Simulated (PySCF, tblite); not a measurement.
# C6H18GaN: geometry, infrared bands and NMR shifts

Aim: predict the infrared bands and NMR shifts of C6H18GaN (`CC(C)[C@@H](C)[N@@H+](C)[GaH3-]`).

Computed with tblite 0.8.0 and PySCF 2.14.0, with density-fitted response routines of our own, on a single molecule in the gas phase. Atoms count from 0, in the outputs and in this text.

### 1 The molecule as given

26 atoms, charge 0, multiplicity 1; geometry from: force field or distance geometry start.

Bonds of the start (Å): C0–C1 1.53, C1–C2 1.48, C1–C3 1.50, C3–C4 1.52, C3–N5 1.45, N5–C6 1.45, N5–Ga7 1.93, C0–H8 1.11, C0–H9 1.08, C0–H10 1.12, C1–H11 1.12, C2–H12 1.12, C2–H13 1.14, C2–H14 1.11, C3–H15 1.12, C4–H16 1.12, C4–H17 1.10, C4–H18 1.11, N5–H19 1.03, C6–H20 1.09, C6–H21 1.12, C6–H22 1.14, Ga7–H23 1.62, Ga7–H24 1.59, Ga7–H25 1.63.

### 2 Relaxing the molecule with GFN2-xTB

What the job is given:

```
{"job": {"kind": "relax", "xc": "GFN2-xTB", "basis": "xTB"}, "charge": 0, "multiplicity": 1}
C      2.375900    -0.826800     0.778900
C      1.433400    -0.287700    -0.301800
C      1.773300     1.125800    -0.585400
C      0.023000    -0.534900     0.157600
C     -0.317300     0.134300     1.480500
N     -0.956800    -0.209100    -0.863800
C     -1.903100    -1.301600    -0.919200
Ga    -2.016000     1.316400    -0.339600
H      1.950800    -1.717600     1.275800
H      3.372600    -0.981200     0.381700
H      2.404200    -0.025600     1.557000
H      1.613300    -0.908100    -1.212600
H      2.834300     1.364800    -0.327700
H      1.652200     1.370400    -1.688100
H      1.140200     1.848500    -0.033700
H     -0.065400    -1.635000     0.344100
H      0.328500    -0.315300     2.274700
H     -0.194300     1.223400     1.447700
H     -1.390900    -0.088200     1.663100
H     -0.506400    -0.003500    -1.767800
H     -1.363100    -2.231700    -1.073600
H     -2.647200    -1.111700    -1.740700
H     -2.442100    -1.252600     0.078600
H     -2.940200     1.738600    -1.595400
H     -1.147300     2.536400     0.204600
H     -3.032600     0.794500     0.818300
```

Run with:

```
$ OMP_NUM_THREADS=1 python probes_run.py task.json out
```

This one command runs all jobs of the session in turn.

Standard output:

```text
step      E/eV     max force
  0    -710.70002    2.618
  1    -711.01012    1.951
  2    -711.16297    1.247
  3    -711.27431    0.726
  4    -711.32929    0.396
  5    -711.35808    0.374
  6    -711.38802    0.416
  7    -711.42543    0.445
  8    -711.46005    0.365
  9    -711.48499    0.245
 10    -711.50073    0.264
 11    -711.51392    0.274
 12    -711.52875    0.249
 13    -711.54295    0.226
 14    -711.55417    0.204
 15    -711.56248    0.183
 16    -711.56886    0.152
 17    -711.57425    0.143
 18    -711.58001    0.142
 19    -711.58676    0.195
 20    -711.59430    0.224
 21    -711.60202    0.175
 22    -711.60950    0.187
 23    -711.61662    0.167
 24    -711.62270    0.177
 25    -711.62687    0.113
 26    -711.62953    0.113
 27    -711.63148    0.093
 28    -711.63296    0.071
 29    -711.63417    0.078
 30    -711.63551    0.098
 31    -711.63726    0.096
 32    -711.63924    0.092
 33    -711.64100    0.077
 34    -711.64251    0.103
 35    -711.64433    0.129
 36    -711.64688    0.128
 37    -711.65006    0.125
 38    -711.65332    0.115
 39    -711.65636    0.127
 40    -711.65921    0.142
 41    -711.66185    0.109
 42    -711.66406    0.090
 43    -711.66591    0.088
 44    -711.66793    0.120
 45    -711.67063    0.136
 46    -711.67337    0.196
 47    -711.67708    0.159
 48    -711.68070    0.119
 49    -711.68602    0.151
 50    -711.68828    0.141
 51    -711.69219    0.127
 52    -711.69406    0.133
 53    -711.69649    0.138
 54    -711.69960    0.096
 55    -711.70235    0.106
 56    -711.70467    0.103
 57    -711.70707    0.073
 58    -711.70864    0.075
 59    -711.70987    0.075
 60    -711.71097    0.078
 61    -711.71218    0.064
 62    -711.71334    0.060
 63    -711.71431    0.063
 64    -711.71549    0.074
 65    -711.71663    0.077
 66    -711.71771    0.064
 67    -711.71865    0.074
 68    -711.71964    0.073
 69    -711.72082    0.074
 70    -711.72232    0.084
 71    -711.72393    0.070
 72    -711.72508    0.064
 73    -711.72571    0.046
 74    -711.72617    0.042
 75    -711.72667    0.036
 76    -711.72725    0.042
 77    -711.72776    0.038
 78    -711.72809    0.042
 79    -711.72832    0.031
 80    -711.72857    0.032
 81    -711.72890    0.033
 82    -711.72923    0.032
 83    -711.72944    0.035
 84    -711.72963    0.033
 85    -711.72990    0.034
 86    -711.73031    0.043
 87    -711.73079    0.042
 88    -711.73122    0.038
 89    -711.73157    0.042
 90    -711.73192    0.043
 91    -711.73233    0.042
 92    -711.73279    0.039
 93    -711.73321    0.043
 94    -711.73355    0.036
 95    -711.73383    0.038
 96    -711.73408    0.031
 97    -711.73431    0.025
 98    -711.73451    0.024
 99    -711.73467    0.024
100    -711.73482    0.028
101    -711.73500    0.030
102    -711.73521    0.030
103    -711.73541    0.025
104    -711.73557    0.024
105    -711.73568    0.025
106    -711.73579    0.024
107    -711.73593    0.022
108    -711.73606    0.021
109    -711.73616    0.022
110    -711.73623    0.020
111    -711.73630    0.018
112    -711.73637    0.016
113    -711.73643    0.016
114    -711.73647    0.015
115    -711.73651    0.015
116    -711.73655    0.013
117    -711.73661    0.015
118    -711.73666    0.014
119    -711.73670    0.012
120    -711.73673    0.013
121    -711.73677    0.015
122    -711.73684    0.019
123    -711.73692    0.024
124    -711.73699    0.019
125    -711.73703    0.011
126    -711.73705    0.011
127    -711.73708    0.016
128    -711.73711    0.020
129    -711.73715    0.017
130    -711.73718    0.011
131    -711.73721    0.013
132    -711.73724    0.015
133    -711.73727    0.016
134    -711.73729    0.012
135    -711.73731    0.010
```

Along the way: (not every step is listed)

| step | energy from step 0 (eV) | largest force (eV/Å) |
| --- | --- | --- |
| 0 | 0.0000 | 2.6176 |
| 1 | -0.3101 | 1.9509 |
| 2 | -0.4629 | 1.2468 |
| 3 | -0.5743 | 0.7256 |
| 4 | -0.6293 | 0.3957 |
| 5 | -0.6581 | 0.3743 |
| 6 | -0.6880 | 0.4163 |
| 7 | -0.7254 | 0.4448 |
| 8 | -0.7600 | 0.3651 |
| 20 | -0.8943 | 0.2243 |
| 32 | -0.9392 | 0.0919 |
| 44 | -0.9679 | 0.1195 |
| 56 | -1.0046 | 0.1030 |
| 68 | -1.0196 | 0.0733 |
| 80 | -1.0285 | 0.0323 |
| 92 | -1.0328 | 0.0392 |
| 104 | -1.0356 | 0.0241 |
| 116 | -1.0365 | 0.0134 |
| 128 | -1.0371 | 0.0201 |
| 130 | -1.0372 | 0.0111 |
| 131 | -1.0372 | 0.0135 |
| 132 | -1.0372 | 0.0149 |
| 133 | -1.0372 | 0.0161 |
| 134 | -1.0373 | 0.0122 |
| 135 | -1.0373 | 0.0099 |

Close pairs (by a distance rule), those that changed most:

| bond | before (Å) | after (Å) | change (Å) |
| --- | --- | --- | --- |
| N5–Ga7 | 1.930 | 2.118 | +0.189 |
| Ga7–H25 | 1.627 | 1.537 | -0.090 |
| Ga7–H23 | 1.615 | 1.549 | -0.067 |
| Ga7–H24 | 1.593 | 1.537 | -0.056 |
| C6–H22 | 1.135 | 1.090 | -0.045 |
| C1–C2 | 1.481 | 1.525 | +0.044 |
| C2–H13 | 1.136 | 1.092 | -0.044 |
| C1–C3 | 1.504 | 1.543 | +0.039 |

The next job starts from the end point, and lists it.

### 3 Vibrational analysis with GFN2-xTB

What the job is given:

```
{"job": {"kind": "ir", "xc": "GFN2-xTB", "basis": "xTB"}, "charge": 0, "multiplicity": 1}
C      2.541404    -0.788576     0.737911
C      1.461769    -0.279310    -0.216663
C      1.630496     1.217631    -0.456953
C      0.052664    -0.660028     0.283343
C     -0.340350    -0.029189     1.611564
N     -0.962664    -0.286497    -0.723315
C     -2.039765    -1.269751    -0.833390
Ga    -2.011751     1.550835    -0.616904
H      2.408440    -1.848117     0.946057
H      3.523596    -0.648648     0.293550
H      2.517762    -0.243363     1.677284
H      1.599995    -0.796654    -1.177634
H      2.596758     1.409440    -0.918232
H      0.855101     1.604711    -1.121483
H      1.587930     1.767196     0.480280
H      0.042234    -1.756743     0.396838
H      0.359148    -0.297854     2.397792
H     -0.379677     1.055801     1.510263
H     -1.331779    -0.376785     1.900886
H     -0.500954    -0.260857    -1.635583
H     -1.673281    -2.245515    -1.167113
H     -2.784636    -0.897459    -1.543127
H     -2.530553    -1.380026     0.133853
H     -2.352541     1.584561    -2.127199
H     -1.116710     2.706741    -0.141752
H     -3.173683     1.191068     0.323000
```

Standard output:

```text
mode    cm-1     km/mol
  1      48.6      0.60
  2      74.6      1.16
  3     135.5      4.11
  4     147.6      1.34
  5     180.4      1.79
  6     201.2      7.99
  7     221.6      0.15
  8     227.2      0.95
  9     241.2      0.35
 10     256.7      1.52
 11     272.3      2.33
 12     295.7      0.81
 13     326.9      2.10
 14     401.9     13.79
 15     439.0     26.85
 16     465.5     25.65
 17     501.6     61.81
 18     529.9     87.86
 19     584.9     15.45
 20     707.2    469.19
 21     746.5    383.53
 22     772.4    310.10
 23     815.9      4.94
 24     908.7      4.48
 25     948.0      1.16
 26     957.8      4.25
 27     967.2     71.23
 28     987.8      3.00
 29    1032.3     17.29
 30    1043.8      6.73
 31    1077.9      5.45
 32    1104.4      9.14
 33    1119.8      7.78
 34    1149.5     44.86
 35    1175.5     21.96
 36    1181.7      4.31
 37    1220.7      8.71
 38    1303.2      3.16
 39    1314.6     12.38
 40    1337.3     16.43
 41    1347.6      4.06
 42    1369.6     19.45
 43    1395.3     15.30
 44    1408.5      4.27
 45    1412.9      3.17
 46    1423.2      7.19
 47    1459.5      6.20
 48    1464.4      7.97
 49    1470.9      6.21
 50    1474.6     12.68
 51    1479.8      8.21
 52    1497.7      1.38
 53    1499.8      6.83
 54    1509.5      4.21
 55    1587.3     16.46
 56    1786.7    504.29
 57    1810.3    510.20
 58    2847.6     58.09
 59    2880.5     64.84
 60    2949.0     51.42
 61    2955.0     11.23
 62    2975.7     46.02
 63    2996.2     17.48
 64    3005.5      3.82
 65    3012.4     33.09
 66    3031.2     29.96
 67    3035.5     25.57
 68    3042.8     15.60
 69    3043.3     45.77
 70    3051.4      9.82
 71    3055.2     41.36
 72    3244.0      7.86
```

The strongest bands and the atoms that carry them (share of the mass-weighted mode):

| cm⁻¹ | km/mol | atoms |
| --- | --- | --- |
| 530 | 87.9 | H23 28 %, N5 15 %, H25 15 % |
| 707 | 469.2 | H23 38 %, H25 35 %, H24 24 % |
| 746 | 383.5 | H25 51 %, H23 38 % |
| 772 | 310.1 | H24 58 %, H23 26 %, H25 13 % |
| 967 | 71.2 | H19 48 %, H22 12 % |
| 1787 | 504.3 | H23 51 %, H24 32 %, H25 15 % |
| 1810 | 510.2 | H25 57 %, H24 40 % |
| 2880 | 64.8 | H11 92 % |

### 4 Shielding tensors: PBE0/pcSseg-1

Settings changed since step 3:

```diff
@@ -1,2 +1,2 @@
-{"job": {"kind": "ir", "xc": "GFN2-xTB", "basis": "xTB"}, "charge": 0, "multiplicity": 1}
+{"job": {"kind": "nmr", "xc": "PBE0", "basis": "pcSseg-1"}, "charge": 0, "multiplicity": 1}
 C      2.541404    -0.788576     0.737911
```

Method: GIAO PBE0/pcSseg-1 NMR shielding, non-relativistic, gas phase.

Standard output:

```text
coarse grid: 88112 points
cycle   1  E = -2218.1133404604  dE = -7.015e-03  |g| = 9.837e-01  |ddm| = 4.320e+00
cycle   2  E = -2218.0900382017  dE =  2.330e-02  |g| = 1.072e+00  |ddm| = 1.102e+00
cycle   3  E = -2218.2106115441  dE = -1.206e-01  |g| = 8.711e-02  |ddm| = 6.457e-01
cycle   4  E = -2218.2114857624  dE = -8.742e-04  |g| = 2.637e-02  |ddm| = 9.252e-02
cycle   5  E = -2218.2116265004  dE = -1.407e-04  |g| = 6.062e-03  |ddm| = 2.571e-02
cycle   6  E = -2218.2116352582  dE = -8.758e-06  |g| = 1.389e-03  |ddm| = 6.271e-03
final grid: 188232 points
cycle   7  E = -2218.2116944690  dE =  7.867e-09  |g| = 1.940e-03  |ddm| = 4.533e-03
cycle   8  E = -2218.2116935693  dE =  8.997e-07  |g| = 2.908e-03  |ddm| = 3.366e-03
cycle   9  E = -2218.2116952026  dE = -1.633e-06  |g| = 1.269e-04  |ddm| = 2.121e-03
cycle  10  E = -2218.2116952067  dE = -4.020e-09  |g| = 2.391e-05  |ddm| = 1.759e-04
cycle  11  E = -2218.2116952067  dE = -8.868e-11  |g| = 7.829e-06  |ddm| = 2.263e-05
converged SCF energy = -2218.2116952067

GIAO shielding tensors (ppm)
atom      isotropic    diamagn.    paramagn.     s11        s22        s33       span
  0 C      164.137     247.170     -83.034    147.701    156.304    188.404     40.703
  1 C      147.205     248.721    -101.516    131.997    148.393    161.226     29.230
  2 C      168.081     249.527     -81.446    159.054    162.435    182.754     23.701
  3 C      122.940     248.947    -126.007     98.003    117.310    153.507     55.504
  4 C      175.726     251.234     -75.508    159.071    181.757    186.350     27.279
  5 N      202.254     325.311    -123.057    168.095    194.794    243.874     75.778
  6 C      146.567     246.672    -100.105    115.856    140.628    183.218     67.362
  7 Ga    1487.091    2638.744   -1151.654   1385.847   1502.107   1573.318    187.471
  8 H       30.818      30.619       0.199     25.991     28.387     38.077     12.086
  9 H       30.550      29.252       1.298     25.926     27.787     37.936     12.010
 10 H       30.821      31.013      -0.193     26.620     30.046     35.796      9.175
 11 H       30.229      34.810      -4.581     26.526     29.035     35.126      8.599
 12 H       30.765      30.788      -0.023     26.015     28.305     37.976     11.961
 13 H       30.065      32.556      -2.492     23.568     30.916     35.709     12.142
 14 H       30.774      32.201      -1.427     27.280     29.683     35.359      8.079
 15 H       29.311      36.028      -6.717     25.149     29.728     33.056      7.906
 16 H       30.852      32.390      -1.538     24.937     29.727     37.891     12.954
 17 H       29.882      32.710      -2.828     26.230     29.173     34.243      8.012
 18 H       30.263      32.380      -2.117     25.524     29.322     35.942     10.418
 19 H       29.851      37.152      -7.301     23.509     28.868     37.177     13.668
 20 H       29.379      30.244      -0.865     24.043     26.863     37.230     13.187
 21 H       28.433      29.176      -0.743     22.391     28.021     34.887     12.496
 22 H       28.984      30.780      -1.796     25.396     26.900     34.657      9.260
 23 H       27.815      30.573      -2.758     20.933     24.210     38.303     17.370
 24 H       27.398      30.411      -3.013     19.758     25.697     36.739     16.981
 25 H       27.956      30.596      -2.640     21.148     24.957     37.763     16.615
```

It took 92 s on 1 thread of Arm Neoverse V1, shared host; peak memory 1.1 GiB.

Shifts follow as δ = σ(reference) − σ, with reference shieldings (ppm) from runs at the same level and on the same kind of geometry: 1H TMS 31.72, 13C TMS 186.9, 15N NH3 267.7. The references are single molecules in the gas phase, so shifts against H2O, NH3, PH3, H3PO4 or CFCl3 are not on the usual liquid scales and can be off by tens of ppm. Atoms listed in one row are averaged.

| atoms | environment | σ (ppm) | δ (ppm) |
| --- | --- | --- | --- |
| C3 | sp3 CH bonded to N | 122.9 | 64.0 |
| C6 | methyl carbon bonded to N | 146.6 | 40.4 |
| C1 | sp3 CH | 147.2 | 39.7 |
| C0 | methyl carbon | 164.1 | 22.8 |
| C2 | methyl carbon | 168.1 | 18.8 |
| C4 | methyl carbon | 175.7 | 11.2 |
| H23, H24, H25 | hydrogen on a Ga bonded to N | 27.72 | 3.99 |
| H20, H21, H22 | hydrogen on a methyl carbon bonded to N | 28.93 | 2.79 |
| H15 | hydrogen on an sp3 CH bonded to N | 29.31 | 2.41 |
| H19 | hydrogen on a donor nitrogen of a Lewis adduct | 29.85 | 1.87 |
| H11 | hydrogen on an sp3 CH | 30.23 | 1.49 |
| H16, H17, H18 | hydrogen on a methyl carbon | 30.33 | 1.38 |
| H12, H13, H14 | hydrogen on a methyl carbon | 30.53 | 1.18 |
| H8, H9, H10 | hydrogen on a methyl carbon | 30.73 | 0.99 |
| N5 | donor nitrogen of a Lewis adduct | 202.3 | 65.5 |
| Ga7 | Ga bonded to N, 3 H | 1487 | – |

The run also stored atomic charges by several schemes (e):

| atoms | Mulliken | IAO | Hirshfeld | ESP fit |
| --- | --- | --- | --- | --- |
| C0 | -0.20 | -0.42 | -0.11 | -0.58 |
| C1 | -0.38 | -0.10 | -0.02 | 0.33 |
| C2 | -0.21 | -0.41 | -0.12 | -0.40 |
| C3 | -0.08 | 0.00 | 0.03 | 0.20 |
| C4 | -0.22 | -0.42 | -0.12 | -0.46 |
| N5 | -0.64 | -0.29 | -0.06 | -0.33 |
| C6 | -0.11 | -0.30 | -0.06 | -0.28 |
| Ga7 | 0.20 | 0.18 | 0.22 | 0.53 |

Mayer bond orders: C0–C1 1.05, C1–C2 1.02, C1–C3 1.00, C3–C4 1.04, C3–N5 0.85, N5–C6 0.94, N5–Ga7 0.29.

Orbitals, density, ELF and potential are computed afterwards from the orbital file.

Frontier orbitals at PBE0/pcSseg-1, with the share of their density that lies nearest to each atom:

| orbital | energy (eV) | lies on |
| --- | --- | --- |
| HOMO | -7.27 | H24 49 %; H23 24 %; Ga7 11 % |
| LUMO | 0.62 | H19 19 %; H11 13 %; H20 9 % |

ELF in a plane through or near 7 of the atoms.

Values, 10 rows by 14 columns:
```
0.00 0.00 0.00 0.00 0.00 0.00 0.00 0.00 0.00 0.00 0.00 0.00 0.00 0.00
0.00 0.00 0.00 0.00 0.00 0.00 0.00 0.00 0.02 0.01 0.00 0.00 0.00 0.00
0.00 0.00 0.00 0.04 0.36 0.11 0.44 0.03 0.27 0.18 0.54 0.48 0.00 0.00
0.00 0.00 0.00 0.18 0.89 0.33 0.97 0.32 0.21 0.22 0.83 0.85 0.04 0.00
0.00 0.00 0.13 0.10 0.09 0.84 0.54 0.05 0.54 0.12 0.39 0.26 0.02 0.00
0.00 0.01 0.94 0.99 0.60 0.27 0.93 0.80 0.29 0.46 0.46 0.13 0.00 0.00
0.00 0.00 0.09 0.62 0.92 0.11 0.69 0.64 0.31 0.17 0.65 0.30 0.00 0.00
0.00 0.00 0.00 0.91 0.99 0.02 0.91 0.64 0.11 0.33 0.15 0.01 0.00 0.00
0.00 0.00 0.00 0.00 0.00 0.00 0.00 0.00 0.01 0.01 0.00 0.00 0.00 0.00
0.00 0.00 0.00 0.00 0.00 0.00 0.00 0.00 0.00 0.00 0.00 0.00 0.00 0.00
```
The map spans 12.2 Å across and 10.2 Å up, centred on the molecule. Atoms in the plane (x, y in Å): C1 (-1.4, 0.0), C2 (-1.4, 1.5), N5 (1.1, -0.2), C6 (2.1, -1.2), H8 (-2.7, -1.7), H9 (-3.5, -0.3), H15 (-0.2, -1.8).

On the surface of density 0.002 e/bohr³ the electrostatic potential runs from -1.20 to 1.83 V.

### 5 Results

| quantity | value |
| --- | --- |
| strongest single infrared mode (GFN2-xTB) | 1810 cm⁻¹, 510 km/mol |
| zero-point energy (GFN2-xTB) | 140.0 kcal/mol |
| 13C shifts against TMS (PBE0/pcSseg-1) | 64.0, 40.4, 39.7, 22.8, 18.8, 11.2 ppm |
| 1H shifts against TMS (PBE0/pcSseg-1, means over atoms taken as alike) | 3.99, 2.79, 2.41, 1.87, 1.49, 1.38, 1.18, 0.99 ppm |
| 15N shifts against NH3 (PBE0/pcSseg-1) | 65.5 ppm |
| shieldings of Ga (PBE0/pcSseg-1) | Ga7 1487.1 ppm |
| surface potential, least and greatest | -1.20 V and 1.83 V |

In words: The optimisation took 135 steps and gained 1.037 eV; among the close pairs (by a distance rule), N5–Ga7 changed most, from 1.930 to 2.118 Å. No mode is imaginary among the 72: a minimum at this level. The strongest single mode, at 1810 cm⁻¹, moves mainly H25 and H24. GFN2-xTB is a fitted tight-binding method: band positions and strengths are rough. Its intensities can rank the bands wrongly. C3 (sp3 CH bonded to N) lies farthest downfield among carbon, at 64.0 ppm; pulled downfield by the heteroatom. At PBE0/pcSseg-1: The largest span, 187 ppm, is at Ga7, where the paramagnetic term is -1152 ppm. Spin-orbit coupling is left out, which matters for shieldings and couplings at and beside the heavy atoms.
